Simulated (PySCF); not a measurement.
**[SnH3]− (SMILES [H][Sn-]([H])[H]): FCI/SBKJC (core potential)**

Aim: the vertical singlet–triplet gap of [SnH3]− at FCI/SBKJC (core potential), from 2 runs. The job is set up through a Python script.

Program for the calculation: PySCF 2.14.0.

4 further runs of the same task are left out: 4 set aside as unsound or not needed.

## 1. The structure to begin with

[SnH3]− has 4 atoms, charge -1, and is taken as a singlet. As SMILES, `[H][Sn-]([H])[H]`. Geometry: a GFN2-xTB relaxation, a rough one for these elements and not checked as a minimum.

Bond lengths: Sn1–H2 1.948 Å, Sn1–H3 1.948 Å, Sn1–H4 1.949 Å. Angles: H2–Sn1–H3 93.3°, H2–Sn1–H4 93.4°, H3–Sn1–H4 93.5°.

## 2. The energy at FCI/SBKJC (core potential)

run.py reads:

```python
# [SnH3]-
from pyscf import gto, mcscf
from pyscf import fci

molecule = gto.M(
    atom='''
Sn    -0.012056     0.010828     1.496039
H      3.094975    -0.063495    -0.475550
H     -1.486950     2.707052    -0.529898
H     -1.595949    -2.654385    -0.490592
''',
    basis='sbkjc',
    ecp={'Sn': 'sbkjc'},
    charge=-1,
    verbose=3,
    max_memory=1860,
    unit='bohr',
)

hf = molecule.RHF()
hf.conv_tol = 1e-10
hf.kernel()
if not hf.converged:
    hf = hf.newton().run(hf.mo_coeff, hf.mo_occ)

cas = mcscf.CASCI(hf, hf.mo_coeff.shape[-1] - 0, (molecule.nelec[0] - 0, molecule.nelec[1] - 0))  # full CI above the frozen core
cas.fcisolver = fci.direct_spin0.FCI(molecule)  # even spin states alone
cas.kernel()
print('<S^2> = %.4f' % cas.fcisolver.spin_square(cas.ci, cas.ncas, cas.nelecas)[0])
e_tot = cas.e_tot
print(f'total energy: {e_tot:.8f} hartree')
```

The run is started by

```bash
$ OMP_NUM_THREADS=1 python run.py
```

Log:

```text
converged SCF energy = -4.96534393409938
CASCI E = -5.04422371433064  E(CI) = -8.86383068519809  S^2 = 0.0000000
<S^2> = 0.0000
total energy: -5.04422371 hartree
```

Wall time 14 s (1 thread of AMD EPYC 7R43 (Zen 3), shared host); peak memory 0.33 GiB.

## 3. The triplet, same level

calc.py reads:

```python
from pyscf import gto, scf, mcscf

mol = gto.Mole()
mol.atom = '''
Sn  -0.006380   0.005730   0.791670
H    1.637790  -0.033600  -0.251650
H   -0.786860   1.432510  -0.280410
H   -0.844540  -1.404640  -0.259610
'''
mol.charge = -1
mol.max_memory = 1860
mol.spin = 2
mol.basis = 'sbkjc'
mol.verbose = 3
mol.ecp = {'Sn': 'sbkjc'}
mol.build()

hf = scf.ROHF(mol)
hf.conv_tol = 1e-10
hf.kernel()
if not hf.converged:
    hf = hf.newton().run(hf.mo_coeff, hf.mo_occ)

cas = mcscf.CASCI(hf, hf.mo_coeff.shape[-1] - 0, (mol.nelec[0] - 0, mol.nelec[1] - 0))  # full CI above the frozen core
cas.fix_spin_(ss=2.0)
cas.kernel()
e_tot = cas.e_tot
print('E(%s) = %.9f' % ('FCI', e_tot))
```

The run is started by

```bash
$ OMP_NUM_THREADS=1 python calc.py
```

Log:

```text
converged SCF energy = -4.82126299282834
CASCI E = -4.89746590342937  E(CI) = -8.71707297209798  S^2 = 2.0000000
E(FCI) = -4.897465903
```

It took 64 s on 1 thread of AMD EPYC 7R43 (Zen 3), shared host; peak memory 0.28 GiB.

## 4. What came out

Level: FCI/SBKJC (core potential).

```
                                                      quantity        value
                                         singlet: total energy  -5.04422 Eh
                  singlet: HOMO energy (Hartree–Fock orbitals)     -2.27 eV
                  singlet: LUMO energy (Hartree–Fock orbitals)      7.82 eV
singlet: HOMO–LUMO gap (to an unbound level, set by the basis)     10.09 eV
                                   singlet: correlation energy    -78.9 mEh
                                         triplet: total energy  -4.89747 Eh
                                   triplet: correlation energy    -76.2 mEh
              vertical energy of the triplet above the singlet     3.993 eV
```

At this shape the triplet lies 3.99 eV (385 kJ/mol) above the singlet. For an anion a state so high probably lies above electron detachment. The HOMO (triplet) lies at positive energy, 5.63 eV: the electron is unbound at this level or held by a compact basis; values depend on the basis.
